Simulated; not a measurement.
**CH5BrClNSi: vertical energies of changing the electron count from a Python script**

What does it cost to change the electron count of CH5BrClNSi? A script is to give vertical energies of changing the electron count; the system is CH5BrClNSi. SMILES: N[SiH](Br)CCl.

All numbers are computed with the Python package of the program. Level of theory: Hartree-Fock/def2-SVPD.

### 1 The structure

Bond lengths: N1–Si2 1.674 Å, Si2–Br3 2.221 Å, Si2–C4 1.905 Å, C4–Cl5 1.724 Å, N1–H6 1.034 Å, N1–H7 1.060 Å, Si2–H8 1.443 Å, C4–H9 1.019 Å, C4–H10 1.124 Å. Angles (14 of 15 angles, heavy atoms first): N1–Si2–Br3 106.6°, N1–Si2–C4 112.9°, Br3–Si2–C4 110.6°, Si2–C4–Cl5 110.1°, N1–Si2–H8 107.8°, Br3–Si2–H8 106.8°, C4–Si2–H8 111.7°, Si2–N1–H6 110.7°, Si2–N1–H7 107.0°, Si2–C4–H9 110.8°, Si2–C4–H10 106.6°, Cl5–C4–H9 110.7°, Cl5–C4–H10 108.4°, H6–N1–H7 99.4°.

No structure file is read: the coordinates are typed or built in the script.

### 2 The script

ip.py reads:

```python
# -*- coding: utf-8 -*-
"""Vertical ionisation energy and electron affinity of CH5BrClNSi."""

import dft as az

BASIS = "def2-SVPD"
XC = "hf"


def energy(molecule, charge=0, unpaired=0):
    calc = molecule.calculation().basis(gaussian=BASIS).functional(XC)
    if charge:
        calc = calc.charge(charge)
    if unpaired:
        calc = calc.spin("collinear", total=unpaired)
    report = calc.run(threads=1, pin="off").report
    if report["published_state_doubts"]:
        print("  doubts:", report["published_state_doubts"])
    return report["free_energy_ev"]

GEOMETRY = """
N    -1.27280    0.45510    0.91390
Si   -0.46180   -0.10550   -0.43900
Br   -0.32890    1.60130   -1.85320
C     1.27340   -0.78010   -0.03570
Cl    2.18050    0.39910    0.83600
H    -0.76700    1.24920    1.34050
H    -2.13600    0.96460    0.56870
H    -1.29050   -1.10540   -1.06830
H     1.76170   -1.05380   -0.88760
H     1.12450   -1.67570    0.62770
"""


def main():
    mol = az.Crystal.molecule()
    for line in GEOMETRY.strip().splitlines():
        symbol, *xyz = line.split()
        mol = mol.atom(symbol, [float(v) for v in xyz])

    # total-energy differences at one geometry
    parent = energy(mol, 0, 0)
    cation = energy(mol, 1, 1)
    print(f"E(N)   = {parent:.5f} eV")
    print(f"E(N-1) = {cation:.5f} eV  (1 unpaired)")
    print(f"vertical ionisation energy {cation - parent:.3f} eV")
    anion = energy(mol, -1, 1)
    print(f"E(N+1) = {anion:.5f} eV  (1 unpaired)")
    print(f"vertical electron affinity {parent - anion:.3f} eV" + ("" if anion < parent else " (unbound in this basis)"))
    print(f"fundamental gap IP - EA = {cation + anion - 2 * parent:.3f} eV")


if __name__ == "__main__":
    main()
```

### 3 Running it

On the command line:

```bash
$ python ip.py
```

Output:

```text
E(N)   = -92941.60649 eV
E(N-1) = -92932.13514 eV  (1 unpaired)
vertical ionisation energy 9.471 eV
E(N+1) = -92939.51800 eV  (1 unpaired)
vertical electron affinity -2.088 eV (unbound in this basis)
fundamental gap IP - EA = 11.560 eV
```

It took 1.7 min on 1 thread of AMD EPYC 9R45 (Zen 5), shared host; peak memory 0.73 GiB.

### 4 The runs side by side

The 3 runs, in the order started:

| run | system | unpaired or total moment | energy (eV) | <S²> | SCF cycles | CPU time (s) |
| --- | --- | --- | --- | --- | --- | --- |
| 1 | CH5BrClNSi | not set | -92941.6065 | 0.00 | 12 | 1.8 |
| 2 | CH5BrClNSi, charge +1 | 1 | -92932.1351 | 0.77 | 224 | 49 |
| 3 | CH5BrClNSi, charge -1 | 1 | -92939.5180 | 0.75 | 256 | 49 |

Totals carry meaning only in balanced differences at one level of theory.

### 5 Results

| quantity | value |
| --- | --- |
| vertical ionisation energy | 9.471 eV |
| vertical electron affinity | -2.088 eV |
| runs compared | 3 |

The ionisation energy is a difference of two total energies at the neutral geometry. The added electron isn't bound in this basis, so the negative affinity reflects the basis as much as the molecule. At this unrelaxed geometry removing an electron costs 9.47 eV and an added one is unbound in this basis (by 2.09 eV). Notes:
- The geometry is a force-field or estimated start, not a minimum of this method, and the basis set is short of its limit. All parts are taken at fixed geometry, without zero-point energy. At an unrelaxed start these energies can be a whole eV from those at the minimum, and a small affinity can change sign.
- A negative electron affinity means that the anion is unbound here; its size hangs on the basis and tends to about zero as the basis grows, and so does its part in any gap built on it.
